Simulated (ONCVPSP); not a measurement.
# Sc: generating and testing an ONCV potential

Aim: build the potential from the settings below, then test how well it stands in for the atom: other configurations, scattering, ghost states and the plane-wave cutoff that it needs.

Method: ONCVPSP 4.0.1, PBE, scalar-relativistic.

## (1) Starting point

The settings as typed:

- element: scandium (Sc, Z = 21)
- type: optimised norm-conserving Vanderbilt (ONCV)
- frozen core: [Ne] 3s2
- valence charge: 9
- reference configuration: 3p6 3d1 4s2
- partial waves: 4s: rc 2.95 bohr, ncon 4, nbas 7, qcut 2.3 1/bohr, 2 projectors, debl 0.9 Ha; 3p: rc 1.15 bohr, ncon 4, nbas 7, qcut 8.6 1/bohr, 2 projectors, debl 4 Ha; 3d: rc 2.60 bohr, ncon 4, nbas 9, qcut 6.7 1/bohr, 3 projectors, debl 0.9 Ha
- local potential: polynomial inside 0.95 bohr (lpopt 5, dvloc0 3 Ha)
- core correction: not asked for

## (2) Generation

Sc.dat reads:

```
# ATOM AND REFERENCE CONFIGURATION
# atsym  z   nc   nv     iexc    psfile
  Sc 21.00    4    3        4      upf
#
#   n    l    f
    1    0    2.00
    2    0    2.00
    2    1    6.00
    3    0    2.00
    3    1    6.00
    3    2    1.00
    4    0    2.00
#
# PSEUDOPOTENTIAL AND OPTIMIZATION
# lmax
    2
#
#   l,   rc,      ep,       ncon, nbas, qcut
    0    2.95    0.00    4    7    2.30
    1    1.15    0.00    4    7    8.60
    2    2.60    0.00    4    9    6.70
#
# LOCAL POTENTIAL
# lloc, lpopt,  rc(5),   dvloc0
    4    5    0.95    3.00
#
# VANDERBILT-KLEINMAN-BYLANDER PROJECTORs
# l, nproj, debl
    0    2    0.90
    1    2    4.00
    2    3    0.90
#
# MODEL CORE CHARGE
# icmod, fcfact, rcfact
    0    0.00    0.00
#
# LOG DERIVATIVE ANALYSIS
# epsh1, epsh2, depsh
   -3.00    5.00    0.02
#
# OUTPUT GRID
# rlmax, drl
    6.00    0.01
#
# TEST CONFIGURATIONS
# ncnf
    4
# nvcnf
#   n    l    f
    3
    3    1    6.00
    3    2    1.00
    4    0    1.00
#
    3
    3    1    6.00
    3    2    1.00
    4    0    0.00
#
    3
    3    1    6.00
    3    2    0.00
    4    0    0.00
#
    3
    3    1    6.00
    3    2    2.00
    4    0    0.00
#
```

Launch:

```sh
oncvpsp.x < Sc.dat > Sc.out
```

Output in Sc.out (without the consistency checks and plot data):

```text
ONCVPSP  (Optimized Norm-Conservinng Vanderbilt PSeudopotential)
scalar-relativistic version 4.0.1

#   n    l    f        energy (Ha)
    1    0    2.00    -1.6159673E+02
    2    0    2.00    -1.7431266E+01
    2    1    6.00    -1.4268282E+01
    3    0    2.00    -2.0226482E+00
    3    1    6.00    -1.2356802E+00
    3    2    1.00    -1.1882432E-01
    4    0    2.00    -1.5372740E-01

Reference configufation results
  iterations    25
  all-electron total energy (Ha)   -7.64056381D+02

Begin loop to  construct optimized pseudo wave functions
and semi-local pseudopoentials for all angular momenta

   Wellstate for l =  0  n =  6
     eigenvalue =   0.7463
     asymptotic potential =   1.2463
     half-point radius =  7.3704

Calculating optimized projector #   1

 for l=   0

    Fraction of norm inside rc  0.316320
    Optimizing pswf for qcut=   2.31 a_B^-1,  ecut=   2.66 Ha
    Residual kinetic energy error=  3.33D-04 Ha

    Energy error per electron        Cutoff
         Ha          eV             Ha
         0.01000     0.27211        1.24
         0.00100     0.02721        2.28
         0.00010     0.00272        4.85
         0.00001     0.00027       11.59

Calculating optimized projector #   2

 for l=   0

    Fraction of norm inside rc  0.151724
    Optimizing pswf for qcut=   2.31 a_B^-1,  ecut=   2.66 Ha
    Residual kinetic energy error=  2.83D-03 Ha

    Energy error per electron        Cutoff
         Ha          eV             Ha
         0.01000     0.27211        2.28
         0.00100     0.02721        3.10
         0.00010     0.00272       10.95
         0.00001     0.00027       19.37

   Wellstate for l =  1  n =  5
     eigenvalue =   2.7643
     asymptotic potential =   3.2643
     half-point radius =  2.7436

Calculating optimized projector #   1

 for l=   1

    Fraction of norm inside rc  0.540511
    Optimizing pswf for qcut=   8.59 a_B^-1,  ecut=  36.91 Ha
    Residual kinetic energy error=  1.35D-04 Ha

    Energy error per electron        Cutoff
         Ha          eV             Ha
         0.01000     0.27211       12.28
         0.00100     0.02721       26.98
         0.00010     0.00272       39.58
         0.00001     0.00027      103.09

Calculating optimized projector #   2

 for l=   1

    Fraction of norm inside rc  0.064645
    Optimizing pswf for qcut=   8.59 a_B^-1,  ecut=  36.91 Ha
    Residual kinetic energy error=  1.13D-04 Ha

    Energy error per electron        Cutoff
         Ha          eV             Ha
         0.01000     0.27211       12.80
         0.00100     0.02721       18.86
         0.00010     0.00272       37.56
         0.00001     0.00027       68.38

   Wellstate for l =  2  n =  5
     eigenvalue =   0.7812
     asymptotic potential =   1.2812
     half-point radius =  6.3233

   Wellstate for l =  2  n =  5
     eigenvalue =   1.6812
     asymptotic potential =   2.1812
     half-point radius =  4.0860

Calculating optimized projector #   1

 for l=   2

    Fraction of norm inside rc  0.796676
    Optimizing pswf for qcut=   6.71 a_B^-1,  ecut=  22.48 Ha
    Residual kinetic energy error=  1.32D-07 Ha

    Energy error per electron        Cutoff
         Ha          eV             Ha
         0.01000     0.27211       12.24
         0.00100     0.02721       15.15
         0.00010     0.00272       17.42
         0.00001     0.00027       19.17

Calculating optimized projector #   2

 for l=   2

    Fraction of norm inside rc  0.164456
    Optimizing pswf for qcut=   6.71 a_B^-1,  ecut=  22.48 Ha
    Residual kinetic energy error=  7.40D-07 Ha

    Energy error per electron        Cutoff
         Ha          eV             Ha
         0.01000     0.27211       12.75
         0.00100     0.02721       15.98
         0.00010     0.00272       18.50
         0.00001     0.00027       20.43

Calculating optimized projector #   3

 for l=   2

    Fraction of norm inside rc  0.363315
    Optimizing pswf for qcut=   6.71 a_B^-1,  ecut=  22.48 Ha
    Residual kinetic energy error=  1.83D-05 Ha

    Energy error per electron        Cutoff
         Ha          eV             Ha
         0.01000     0.27211       15.57
         0.00100     0.02721       18.56
         0.00010     0.00272       20.96
         0.00001     0.00027       24.35

Construct Vanderbilt / Kleinmman-Bylander projectors

B matrix Hermiticity error, ll=   0
   1   2   -2.0912E-05

  Orthonormal projector coefficients  4.5143E+00  3.5130E-01

B matrix Hermiticity error, ll=   1
   1   2   -3.8060E-04

  Orthonormal projector coefficients  4.8430E+00  7.3569E-01

B matrix Hermiticity error, ll=   2
   1   2   -3.3845E-05
   1   3   -6.5936E-05
   2   3   -3.8841E-05

  Orthonormal projector coefficients  1.0589E+01 -1.5119E+00 -1.2901E+00

Pseudoatom total energy  -28.895654

Diagnostic tests using Vanderbilt-Kleinman-Bylander pseudopotentials
  1 or more projectors used as specified by nproj input data

   l    rcore       rmatch      e in        delta e   norm test  slope test

   0   2.9606761   3.0505687  -0.1537274  -0.0000002   1.0000110   0.9999879
   0   2.9606761   3.0505687   0.7462726   0.0000000   1.0000847   1.0000847

   1   1.1505618   1.1854953  -1.2356802  -0.0000160   1.0000912   1.0001309
   1   1.1505618   1.1854953   2.7643198   0.0000172   1.0003640   1.0003640

   2   2.6111589   2.6904394  -0.1188243  -0.0000001   1.0000527   1.0000550
   2   2.6111589   2.6904394   0.7811757   0.0000066   1.0000858   1.0000858
   2   2.6111589   2.6904394   1.6811757   0.0000090   1.0000816   1.0000816

 Testing for bound ghosts
   n   l    E NL Schr. Eq   E Basis Diag.   E Cutoff

       0                       -2.913305     21.26  WARNING - GHOST(-)
   1   0       -0.153728       -0.151540     21.26

   2   1       -1.235696       -1.231489    167.37

   3   2       -0.118824       -0.118138     81.30

 Testing for highly-localized positive-energy ghosts
       l    <radius>/rc     E Basis Diag.   E Cutoff

       2        0.349376       30.323084     81.30  WARNING - GHOST(+)

Test configuration 0

   n   l     f        eae           eps        diff
   1   0  2.0000 -161.59672778
   2   0  2.0000  -17.43126625
   2   1  6.0000  -14.26828191
   3   0  2.0000   -2.02264824
   3   1  6.0000   -1.23568018   -1.23569618   -1.60D-05
   3   2  1.0000   -0.11882432   -0.11882442   -9.79D-08
   4   0  2.0000   -0.15372740   -0.15372759   -1.91D-07

    Total energies and differences
      AE_ref= -7.64056381D+02  AE_tst= -7.64056381D+02  dif=  0.00D+00
      PS_ref= -2.88956538D+01  PS_tst= -2.88956538D+01  dif= -1.78D-14
      PSP excitation error=  1.78D-14

Test configuration 1

   n   l     f        eae           eps        diff
   1   0  2.0000 -161.85843306
   2   0  2.0000  -17.68871219
   2   1  6.0000  -14.52609926
   3   0  2.0000   -2.27982166
   3   1  6.0000   -1.49277546   -1.49058466    2.19D-03
   3   2  1.0000   -0.36630113   -0.36554395    7.57D-04
   4   0  1.0000   -0.35748841   -0.35734979    1.39D-04

    Total energies and differences
      AE_ref= -7.64056381D+02  AE_tst= -7.63802925D+02  dif=  2.53D-01
      PS_ref= -2.88956538D+01  PS_tst= -2.86422006D+01  dif=  2.53D-01
      PSP excitation error=  3.03D-06

Test configuration 2

   n   l     f        eae           eps        diff
   1   0  2.0000 -162.17493495
   2   0  2.0000  -17.99960394
   2   1  6.0000  -14.83746569
   3   0  2.0000   -2.58722222
   3   1  6.0000   -1.79893168   -1.79198222    6.95D-03
   3   2  1.0000   -0.65823575   -0.65454569    3.69D-03

    Total energies and differences
      AE_ref= -7.64056381D+02  AE_tst= -7.63333718D+02  dif=  7.23D-01
      PS_ref= -2.88956538D+01  PS_tst= -2.81737553D+01  dif=  7.22D-01
      PSP excitation error=  7.64D-04

Test configuration 3

psatom: WARNING lschvkbb convergence error n,l,iter=   3   2   4
ea(ii),et,emin,emax -1.290835E-01 -1.419919E-01 -1.419919E-01 -1.419919E-01
run_config: WARNING for fully non-local PS atom, stg. 1
 WARNING no output for configuration 4

Test configuration 4

   n   l     f        eae           eps        diff
   1   0  2.0000 -161.71102852
   2   0  2.0000  -17.51587007
   2   1  6.0000  -14.35561069
   3   0  2.0000   -2.12696391
   3   1  6.0000   -1.34738351   -1.34270003    4.68D-03
   3   2  2.0000   -0.25541683   -0.25719047   -1.77D-03

    Total energies and differences
      AE_ref= -7.64056381D+02  AE_tst= -7.63777896D+02  dif=  2.78D-01
      PS_ref= -2.88956538D+01  PS_tst= -2.86184991D+01  dif=  2.77D-01
      PSP excitation error=  1.33D-03
```

Wall time 5.4 s (1 thread, shared host).

Partial waves on a coarse radial grid (AE all-electron, PS pseudo):

```tsv
r (bohr)	3p AE	3p PS	4s AE	4s PS
0.148	-0.4788	0.0570	0.0930	0.0056
0.295	-0.3177	0.2160	0.1235	0.0130
0.443	0.1718	0.4427	-0.0356	0.0237
0.590	0.5985	0.6782	-0.1799	0.0388
0.738	0.8660	0.8712	-0.2479	0.0587
0.885	0.9812	0.9778	-0.2417	0.0834
1.033	0.9884	0.9880	-0.1837	0.1131
1.180	0.9299	0.9298	-0.0975	0.1472
1.328	0.8373	0.8372	0.0010	0.1860
1.475	0.7328	0.7327	0.0990	0.2285
1.623	0.6278	0.6277	0.1914	0.2745
1.770	0.5306	0.5305	0.2735	0.3221
1.918	0.4431	0.4430	0.3450	0.3701
2.065	0.3674	0.3674	0.4046	0.4159
2.213	0.3024	0.3024	0.4537	0.4578
2.360	0.2481	0.2481	0.4926	0.4937
2.508	0.2025	0.2025	0.5228	0.5230
2.655	0.1651	0.1651	0.5449	0.5449
2.802	0.1344	0.1343	0.5600	0.5600
2.950	0.1089	0.1089	0.5688	0.5688
3.098	0.0882	0.0882	0.5721	0.5721
3.245	0.0714	0.0714	0.5705	0.5705
3.393	0.0576	0.0576	0.5647	0.5647
3.540	0.0465	0.0465	0.5553	0.5553
3.688	0.0374	0.0374	0.5430	0.5430
3.835	0.0301	0.0301	0.5284	0.5284
```

## (3) Transferability, from the output's test configurations

1 test gave no usable energy difference (3p6 3d0 4s0).

Excitation and ionisation energies from 3p6 3d1 4s2, with the error of the potential.

```csv
valence configuration,charge,ΔE all-electron (eV),error AE − PS (meV)
3p6 3d1 4s1,+1,6.897,+0.1
3p6 3d1 4s0,+2,19.665,+21
3p6 3d2 4s0,+1,7.578,+36
```

## (4) Logarithmic derivatives

Taken from the files of the generation run. The phase is arctan(r·R′/R) of the radial function R, unwrapped, with energies in Ha. A pole is an energy at which the radial function vanishes at the test radius. The pseudo phase is shifted by a multiple of π to meet the all-electron one at the reference energy. Levels narrower than the energy grid can be missing from the poles. The last column is the largest difference on the grid between −0.5 and +0.5 Ha.

| channel | radius (bohr) | reference (Ha) | poles AE | poles PS | window around the reference with phases within 0.05 rad (Ha) | largest difference near zero (rad) |
| --- | --- | --- | --- | --- | --- | --- |
| s | 3.00 | -0.15 | -2.01, 0.74, 3.99 | -2.90, 0.74, 2.74 | -2.0 to 1.6 | 0.001 |
| p | 1.16 | -1.24 | 2.25 | 2.25 | the whole range | 0.000 |
| d | 2.64 | -0.12 | 0.05, 2.35 | 0.05, 2.35 | below 3.6 | 0.000 |

Phases (rad) along the scan:

```tsv
E (Ha)	s AE	s PS	d AE	d PS
-2.98	1.399	1.393	1.388	1.388
-2.54	1.377	-1.759	1.370	1.370
-2.10	1.317	-1.787	1.345	1.345
-1.66	-1.821	-1.829	1.310	1.310
-1.22	-1.901	-1.905	1.250	1.250
-0.78	-2.090	-2.092	1.122	1.122
-0.34	-3.013	-3.014	0.412	0.412
0.10	-4.373	-4.373	-1.637	-1.637
0.54	-4.648	-4.648	-2.202	-2.202
0.98	-4.779	-4.780	-3.845	-3.845
1.42	-4.930	-4.940	-4.446	-4.446
1.86	-5.469	-5.905	-4.612	-4.612
2.30	-7.346	-7.637	-4.704	-4.704
2.74	-7.667	-7.853	-4.783	-4.782
3.18	-7.765	-8.114	-4.891	-4.885
3.62	-7.819	-10.459	-5.190	-5.141
4.06	-7.860	-10.833	-6.965	-6.665
4.50	-7.900	-10.916	-7.588	-7.525
4.94	-7.951	-10.961	-7.720	-7.687
```

## (5) Convergence and ghost test

From the same output: the cutoffs (Ha) at which the residual kinetic energy of the hardest occupied pseudo-wave falls to 1 and 0.1 mHa per electron are 27 Ha and 40 Ha.

The program's own ghost test: GHOST(-) flagged for s at -79.3 eV; GHOST(+) flagged for d at 825.1 eV.

Cutoff (Ha) at which the first wave of each channel reaches a given error (Ha per electron):

```tsv
error	s	p	d
1.0e-02	1.2	12.3	12.2
3.2e-03	1.7	14.8	13.7
1.0e-03	2.3	27.0	15.2
3.2e-04	2.8	32.7	16.3
1.0e-04	4.9	39.6	17.4
3.2e-05	9.5	86.9	18.4
1.0e-05	11.6	103.1	19.2
```

## (6) Results

| quantity | value |
| --- | --- |
| cutoffs for 1 and 0.1 mHa per electron, occupied waves | 27 Ha and 40 Ha |
| bound ghosts | s at -79.28 eV |
| GHOST(+) flags | d at 825 eV |
| largest test error (AE − PS) | +36 meV, for 3p6 3d2 4s0 (1 test unsolved) |
| largest phase difference near zero energy, channels read | 0.001 rad |

What this shows: It has a bound ghost (s), a state that the atom doesn't have, and that rules the file out. The worst unpolarised test, 3p6 3d2 4s0, is off by 36 meV on 7.6 eV; by total energies transferability rates as fair where solved. Of the tests 1 gave no usable energy difference, which is a warning in itself. By its cutoff, 27 Ha for the looser tolerance, it is of middling hardness. At the looser tolerance the 3p wave is the slowest; 3d needs 15 Ha. Near zero energy the phases of the channels with partial waves agree within 0.001 rad. The program also flags highly localised states, GHOST(+) (d).
